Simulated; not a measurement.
Molecular dynamics of Bi8HCl8O8, charge +1

input.yaml

```yaml
crystal:
  lattice:
    - [7.786793, 0.0, 0.0]
    - [0.0, 7.786793, 0.0]
    - [0.0, 0.0, 7.493189]
  atoms:
    - { symbol: Bi, position: [-0.00338576, 0.24730282, 0.83236179] }
    - { symbol: Bi, position: [0.24623271, -0.00934267, 0.15304073] }
    - { symbol: Cl, position: [0.26213192, 0.00649334, 0.62097796] }
    - { symbol: Cl, position: [-2.832e-05, 0.24540455, 0.3411836] }
    - { symbol: O, position: [0.00066141, -0.00732305, -0.00977416] }
    - { symbol: O, position: [0.25090427, 0.24561827, -0.00304204] }
    - { symbol: Bi, position: [-0.00542308, 0.73945961, 0.82482713] }
    - { symbol: Bi, position: [0.24737543, 0.49865695, 0.16052065] }
    - { symbol: Cl, position: [0.25186759, 0.49750861, 0.65172131] }
    - { symbol: Cl, position: [-0.00071451, 0.74416767, 0.34021059] }
    - { symbol: O, position: [-0.00139024, 0.49780426, -0.00316184] }
    - { symbol: O, position: [0.24857983, 0.74441754, -0.00929469] }
    - { symbol: Bi, position: [0.50494913, 0.24995256, 0.84078717] }
    - { symbol: Bi, position: [0.75400503, -0.00827063, 0.16068102] }
    - { symbol: Cl, position: [0.75397548, -0.00479542, 0.65241112] }
    - { symbol: Cl, position: [0.48936049, 0.23161373, 0.37549431] }
    - { symbol: O, position: [0.50103071, -0.00488035, -0.00335345] }
    - { symbol: O, position: [0.75135969, 0.24765675, 0.00270791] }
    - { symbol: Bi, position: [0.50288666, 0.74148549, 0.83247012] }
    - { symbol: Bi, position: [0.75735982, 0.50161575, 0.1673661] }
    - { symbol: Cl, position: [0.75267175, 0.49672705, 0.65282937] }
    - { symbol: Cl, position: [0.50216003, 0.74583176, 0.34095245] }
    - { symbol: O, position: [0.50327511, 0.49542744, 0.00313845] }
    - { symbol: O, position: [0.75355599, 0.74260383, -0.00364346] }
    - { symbol: H, position: [0.37709532, 0.11996826, 0.49592307] }
total_charge: 1
basis:
  ecutwfc: 420.0
kpoints:
  mp_grid: { grid: [1, 1, 1] }
hamiltonian:
  xc: pbesol
scf:
  occupations: { method: fermi_dirac, width: 0.05 }
  lower_state_search: "off"
md:
  timestep: 0.5
  n_steps: 110
  ensemble: nvt_langevin
  temperature: 900.0
  initial_velocities: maxwell_boltzmann
  seed: 899519
  friction: 0.005
```

Command:

```bash
$ dft run input.yaml --threads 1 --pin off --max-ram 3072MiB --backend cpu --events-out ev --progress --plain --runs-dir out
```

It starts from a relaxed structure.

Output, in part (step lines):

```
md step     0: t =     0.00 fs  T =   864.0 K  F+E_penalty+E_count = -110943.61756452 eV  E_kin = 2.792016 eV  (11 SCF iters)
md step     1: t =     0.50 fs  T =   852.0 K  F+E_penalty+E_count = -110943.61128046 eV  E_kin = 2.753144 eV  (8 SCF iters)
md step     2: t =     1.00 fs  T =   834.0 K  F+E_penalty+E_count = -110943.59514997 eV  E_kin = 2.695199 eV  (8 SCF iters)
md step     3: t =     1.50 fs  T =   836.5 K  F+E_penalty+E_count = -110943.56767329 eV  E_kin = 2.703022 eV  (8 SCF iters)
md step     4: t =     2.00 fs  T =   827.2 K  F+E_penalty+E_count = -110943.52780906 eV  E_kin = 2.673211 eV  (8 SCF iters)
md step     5: t =     2.50 fs  T =   799.5 K  F+E_penalty+E_count = -110943.47536601 eV  E_kin = 2.583662 eV  (4 SCF iters)
md step     6: t =     3.00 fs  T =   793.9 K  F+E_penalty+E_count = -110943.41256080 eV  E_kin = 2.565557 eV  (5 SCF iters)
md step     7: t =     3.50 fs  T =   798.6 K  F+E_penalty+E_count = -110943.34595710 eV  E_kin = 2.580600 eV  (4 SCF iters)
[... lines left out ...]
md step   110: t =    55.00 fs  T =   280.6 K  F+E_penalty+E_count = -110941.38658877 eV  E_kin = 0.906655 eV  (7 SCF iters)
```

The steps, from the saved trajectory:

| time (fs) | T (K) | potential energy less start (eV) |
| --- | --- | --- |
| 0.0 | 864 | 0.000 |
| 1.5 | 836 | 0.050 |
| 3.0 | 794 | 0.205 |
| 4.5 | 759 | 0.381 |
| 6.0 | 777 | 0.406 |
| 7.5 | 807 | 0.353 |
| 9.0 | 796 | 0.370 |
| 10.5 | 793 | 0.453 |
| 12.0 | 723 | 0.569 |
| 13.5 | 678 | 0.725 |
| 15.0 | 645 | 0.918 |
| 16.5 | 637 | 1.026 |
| 18.0 | 659 | 1.006 |
| 19.5 | 647 | 0.974 |
| 21.0 | 635 | 0.982 |
| 22.5 | 615 | 1.026 |
| 24.0 | 570 | 1.115 |
| 25.5 | 531 | 1.243 |
| 27.0 | 514 | 1.325 |
| 28.5 | 514 | 1.304 |
| 30.0 | 512 | 1.250 |
| 31.5 | 534 | 1.244 |
| 33.0 | 503 | 1.279 |
| 34.5 | 483 | 1.343 |
| 36.0 | 488 | 1.427 |
| 37.5 | 443 | 1.530 |
| 39.0 | 408 | 1.629 |
| 40.5 | 398 | 1.699 |
| 42.0 | 399 | 1.740 |
| 43.5 | 391 | 1.780 |
| 45.0 | 355 | 1.836 |
| 46.5 | 360 | 1.897 |
| 48.0 | 358 | 1.958 |
| 49.5 | 329 | 2.019 |
| 51.0 | 308 | 2.079 |
| 52.5 | 292 | 2.145 |
| 54.0 | 287 | 2.206 |

All steps were run. The mean temperature of the second half is 54 % below the set value. A run of 0.055 ps of so small a system gives no equilibrium averages. Limits of this set-up: coarse k mesh, charged cell in a uniform background, uncorrected.

Mean squared displacements from the first frame to the last, about the centre of mass: Bi 0.02 Å², Cl 0.11 Å², O 0.03 Å², H 0.02 Å².

Last frame:

```xyz
25
Lattice="7.7868 0.0000 0.0000 0.0000 7.7868 0.0000 0.0000 0.0000 7.4932" Properties=species:S:1:pos:R:3
Bi -0.009 1.872 6.260
Bi 2.018 -0.103 1.366
Cl 1.918 -0.131 4.836
Cl -0.037 1.984 2.713
O 0.161 -0.079 0.062
O 2.007 1.905 0.033
Bi -0.114 5.829 6.246
Bi 1.957 3.841 1.222
Cl 2.244 3.705 4.533
Cl -0.055 5.622 2.235
O -0.071 4.000 -0.005
O 2.029 5.746 -0.166
Bi 3.956 2.063 6.283
Bi 5.905 -0.021 1.232
Cl 5.774 0.075 4.805
Cl 3.997 1.647 3.111
O 3.967 0.211 0.214
O 5.911 1.856 0.141
Bi 3.923 5.847 6.084
Bi 5.816 3.868 1.176
Cl 5.863 3.788 5.103
Cl 3.596 5.946 2.418
O 4.016 3.907 -0.108
O 5.818 5.801 -0.070
H 3.075 0.939 3.700
```

Time of the run: 6.2 min on 1 thread of Arm Neoverse V2 (shared host), peak memory 0.63 GiB.
